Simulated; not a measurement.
CsClO2:

```
Cs Cl O
1.0
     3.38418   -3.42215    0.00000
     3.38418    3.42215    0.00000
     0.00000    0.00000    8.57359
Cs Cl O
2 2 4
Direct
  0.50000 0.50000 0.00000
  0.50000 0.50000 0.50000
  0.02418 0.97582 0.75000
  0.97582 0.02418 0.25000
  0.34876 0.03499 0.75000
  0.96501 0.65124 0.75000
  0.03499 0.34876 0.25000
  0.65124 0.96501 0.25000
```

The cell comes from a database or a generator and needn't be the stable form of this composition.

Program: an electronic-structure code. Alike in all runs: potentials or basis built-in PAW; no spin polarisation; cell as given; k mesh 6 × 6 × 3. Hardware: 4 threads of Arm Neoverse V2 (shared host).

Problem. Order these runs on this cell by their wall time, lowest first.
A. task single point; level PBEsol; cutoff (eV) 420; smearing gaussian 0.1 eV
B. task optical spectrum; level r2SCAN+rVV10; cutoff (eV) 500; smearing fermi-dirac 0.1 eV; broadening 0.2 eV
C. task density of states; level revPBE; cutoff (eV) 420; smearing gaussian 0.05 eV

Solution. A (3.4 s), C (7.6 s), B (170 s).

Caveats: odd divisions of the mesh miss points on the zone boundary, where band edges often lie, so the gap on the mesh can be too wide; spin-orbit coupling is left out, which moves the levels of the heavy elements; spectra need much finer meshes, so this one isn't converged (some runs); independent-particle spectra lack excitons (some runs).
